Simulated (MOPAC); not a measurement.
# C4H8OSi (SMILES C=C(O)C(=C)[SiH3]) at PM3

Aim: the electrostatic solvation energy at fixed shape (COSMO, acetonitrile) of C4H8OSi at PM3, from 2 runs. 

The results are computed with MOPAC 23.2.5.

5 further runs of the same task are left out: 2 that didn't finish, 3 set aside as unsound or not needed.

## (1) Starting point

C4H8OSi: 14 atoms, total charge 0, spin state singlet. SMILES: `C=C(O)C(=C)[SiH3]`. Geometry: a rough force-field guess. This is one conformer, not always the lowest.

Bond lengths: C1–C2 1.316 Å, C2–O3 1.350 Å, C2–C4 1.487 Å, C4–C5 1.293 Å, C4–Si6 1.913 Å, C1–H7 1.046 Å, C1–H8 1.123 Å, O3–H9 1.020 Å, C5–H10 1.075 Å, C5–H11 1.074 Å, Si6–H12 1.463 Å, Si6–H13 1.485 Å, Si6–H14 1.504 Å. Some angles: C1–C2–O3 116.9°, C1–C2–C4 128.4°, O3–C2–C4 114.2°, C2–C4–C5 122.4°, C2–C4–Si6 112.7°, C5–C4–Si6 124.7°, C2–C1–H7 123.0°, C2–C1–H8 117.7°, C2–O3–H9 109.8°, C4–C5–H10 120.4°.

## (2) Energy and forces at PM3

The input, job.mop:

```
DISP BONDS GRADIENTS 1SCF PM3 AUX(PRECISION=6) T=10M THREADS=1
C4H8OSi gradient

C     -1.053100 +1    -1.801600 +1    -0.075800 +1
C     -0.095800 +1    -1.025200 +1     0.386200 +1
O      0.616100 +1    -1.489900 +1     1.435300 +1
C      0.431500 +1     0.237100 +1    -0.197500 +1
C      1.491500 +1     0.268200 +1    -0.937000 +1
Si    -0.713100 +1     1.735100 +1     0.127200 +1
H     -1.331100 +1    -2.698600 +1     0.385900 +1
H     -1.645700 +1    -1.433300 +1    -0.955700 +1
H      1.394200 +1    -0.860500 +1     1.631200 +1
H      2.085800 +1    -0.616800 +1    -1.074500 +1
H      1.841800 +1     1.195300 +1    -1.350600 +1
H     -2.078200 +1     1.498200 +1    -0.342900 +1
H     -0.199900 +1     2.922500 +1    -0.601800 +1
H     -0.756900 +1     2.040300 +1     1.598800 +1
```

On the command line:

```bash
$ mopac job.mop
```

job.out:

```text
MOPAC v23.2.5
PM3 CALCULATION RESULTS
[...]
           Empirical Formula: C4 H8 O Si  =    14 atoms
      MOLECULAR POINT GROUP   :   C1
[...]
     SCF FIELD WAS ACHIEVED
[...]
                              SUM =          0.50203 KCAL/MOL = FINAL HEAT OF FORMATION
          TOTAL ENERGY            =       -961.61466 EV
          ELECTRONIC ENERGY       =      -3667.79044 EV
          CORE-CORE REPULSION     =       2706.17578 EV
          COSMO AREA              =        148.46 SQUARE ANGSTROMS
          COSMO VOLUME            =        147.23 CUBIC ANGSTROMS
          GRADIENT NORM           =        186.47593          =       49.83779 PER ATOM
          IONIZATION POTENTIAL    =          9.167349 EV
          HOMO LUMO ENERGIES (EV) =         -9.167  0.208
          NO. OF FILLED LEVELS    =         17
          MOLECULAR WEIGHT        =        100.1921         POINT GROUP:  C1
[...]
                             CARTESIAN COORDINATES
   1    C       -1.053100000    -1.801600000    -0.075800000
   2    C       -0.095800000    -1.025200000     0.386200000
   3    O        0.616100000    -1.489900000     1.435300000
   4    C        0.431500000     0.237100000    -0.197500000
   5    C        1.491500000     0.268200000    -0.937000000
   6   Si       -0.713100000     1.735100000     0.127200000
   7    H       -1.331100000    -2.698600000     0.385900000
   8    H       -1.645700000    -1.433300000    -0.955700000
   9    H        1.394200000    -0.860500000     1.631200000
  10    H        2.085800000    -0.616800000    -1.074500000
  11    H        1.841800000     1.195300000    -1.350600000
  12    H       -2.078200000     1.498200000    -0.342900000
  13    H       -0.199900000     2.922500000    -0.601800000
[...]
              NET ATOMIC CHARGES AND DIPOLE CONTRIBUTIONS
  ATOM NO.   TYPE          CHARGE      No. of ELECS.   s-Pop       p-Pop
    1          C          -0.260203        4.2602     1.17333     3.08687
    2          C           0.096619        3.9034     1.16485     2.73853
    3          O          -0.250732        6.2507     1.80493     4.44580
    4          C          -0.269309        4.2693     1.22563     3.04368
    5          C          -0.086336        4.0863     1.17020     2.91613
    6         Si           0.505728        3.4943     0.94020     2.55407
    7          H           0.107832        0.8922     0.89217
    8          H           0.097856        0.9021     0.90214
    9          H           0.198885        0.8011     0.80111
   10          H           0.080007        0.9200     0.91999
   11          H           0.083213        0.9168     0.91679
   12          H          -0.098717        1.0987     1.09872
[...]
 DIPOLE           X         Y         Z       TOTAL
 POINT-CHG.     0.463     1.530    -0.392     1.646
 HYBRID         0.533     0.198    -0.094     0.576
 SUM            0.996     1.728    -0.486     2.053
[...]
 * JOB ENDED NORMALLY *
[...]
```

Wall time 0.04 s (1 thread of Arm Neoverse N1, shared host).

## (3) The charge distribution at PM3 (COSMO acetonitrile)

The input, mol.mop:

```
PM3 EPS=35.7 VECTORS 1SCF DISP CHARGE=0 AUX(PRECISION=6) T=10M THREADS=1
PM3 properties

C
C 1 r2
O 2 r3 1 a3
C 2 r4 1 a4 3 d4
C 4 r5 2 a5 1 d5
Si 4 r6 5 a6 2 d6
H 1 r7 2 a7 3 d7
H 1 r8 7 a8 2 d8
H 3 r9 2 a9 1 d9
H 5 r10 4 a10 2 d10
H 5 r11 10 a11 4 d11
H 6 r12 4 a12 5 d12
H 6 r13 12 a13 4 d13
H 6 r14 12 a14 13 d14

r2 1.316307
r3 1.350318
a3 116.944130
r4 1.487331
a4 128.366080
d4 171.521710
r5 1.292837
a5 122.382820
d5 -96.703350
r6 1.912993
a6 124.668120
d6 -173.802450
r7 1.046451
a7 122.952460
d7 5.810740
r8 1.122962
a8 119.120500
d8 -174.816590
r9 1.019785
a9 109.822660
d9 173.187870
r10 1.074860
a10 120.444080
d10 -6.095130
r11 1.073913
a11 118.762560
d11 174.533940
r12 1.463084
a12 112.143610
d12 119.117720
r13 1.484835
a13 107.110410
d13 120.325520
r14 1.503553
a14 108.672990
d14 117.813610
```

On the command line:

```bash
$ mopac mol.mop
```

mol.out, shortened:

```text
MOPAC v23.2.5
PM3 CALCULATION RESULTS
[...]
           Empirical Formula: C4 H8 O Si  =    14 atoms
      MOLECULAR POINT GROUP   :   C1
[...]
     SCF FIELD WAS ACHIEVED
[...]
                              SUM =         -3.00930 KCAL/MOL = FINAL HEAT OF FORMATION
          VAN DER WAALS AREA      =        148.46 SQUARE ANGSTROMS
          TOTAL ENERGY            =       -961.76693 EV
          ELECTRONIC ENERGY       =      -1157.75064 EV
          CORE-CORE REPULSION     =        195.98371 EV
          DIELECTRIC ENERGY       =         -0.17637 EV
          COSMO AREA              =        148.46 SQUARE ANGSTROMS
          COSMO VOLUME            =        147.27 CUBIC ANGSTROMS
          IONIZATION POTENTIAL    =          9.361946 EV
          HOMO LUMO ENERGIES (EV) =         -9.362  0.307
          NO. OF FILLED LEVELS    =         17
[...]
                             CARTESIAN COORDINATES
   1    C        0.000000000     0.000000000     0.000000000
   2    C        1.316307000     0.000000000     0.000000000
[...]
              NET ATOMIC CHARGES AND DIPOLE CONTRIBUTIONS
  ATOM NO.   TYPE          CHARGE      No. of ELECS.   s-Pop       p-Pop
    1          C          -0.305133        4.3051     1.17691     3.12823
    2          C           0.120293        3.8797     1.16546     2.71425
    3          O          -0.300229        6.3002     1.80362     4.49661
    4          C          -0.278216        4.2782     1.22483     3.05339
    5          C          -0.074542        4.0745     1.17151     2.90303
    6         Si           0.524154        3.4758     0.93593     2.53992
    7          H           0.106020        0.8940     0.89398
    8          H           0.109683        0.8903     0.89032
    9          H           0.241729        0.7583     0.75827
   10          H           0.083238        0.9168     0.91676
   11          H           0.092502        0.9075     0.90750
   12          H          -0.106687        1.1067     1.10669
[...]
 DIPOLE           X         Y         Z       TOTAL
 POINT-CHG.     1.678    -1.513     0.113     2.262
 HYBRID         0.436    -0.018     0.274     0.516
 SUM            2.114    -1.531     0.387     2.639
[...]
 * JOB ENDED NORMALLY *
[...]
```

It took 0.04 s on 1 thread of Arm Neoverse N1, shared host.

Atomic charges (e):

```csv
atom,program's own
C1,-0.305
C2,+0.120
O3,-0.300
C4,-0.278
C5,-0.075
Si6,+0.524
H7,+0.106
H8,+0.110
H9,+0.242
H10,+0.083
H11,+0.093
H12,-0.107
H13,-0.112
H14,-0.101
```

## (4) Summary of results

At PM3:

| quantity | value |
| --- | --- |
| gas phase: total energy | -35.33869 Eh |
| gas phase: dipole moment | 2.05 D |
| gas phase: HOMO energy | -9.17 eV |
| gas phase: LUMO energy | 0.21 eV |
| gas phase: HOMO–LUMO gap | 9.38 eV |
| gas phase: heat of formation at this unrelaxed shape | 0.5 kcal/mol |
| gas phase: largest force on an atom | 4.165 eV/Å |
| COSMO, acetonitrile: total energy | -35.34428 Eh |
| COSMO, acetonitrile: dipole moment | 2.64 D |
| COSMO, acetonitrile: HOMO energy | -9.36 eV |
| COSMO, acetonitrile: LUMO energy | 0.31 eV |
| COSMO, acetonitrile: HOMO–LUMO gap | 9.67 eV |
| COSMO, acetonitrile: heat of formation | -3.0 kcal/mol |
| energy change from gas to solvent at fixed shape | -0.152 eV |

**Reading.** The solvent model (COSMO, acetonitrile) lowers the energy by 0.15 eV (−3.5 kcal/mol) at the same shape. It holds the electrostatic part alone, without cavity or dispersion terms. The largest force (gas phase) is 4.16 eV/Å: the shape isn't a stationary point for this species at this level.
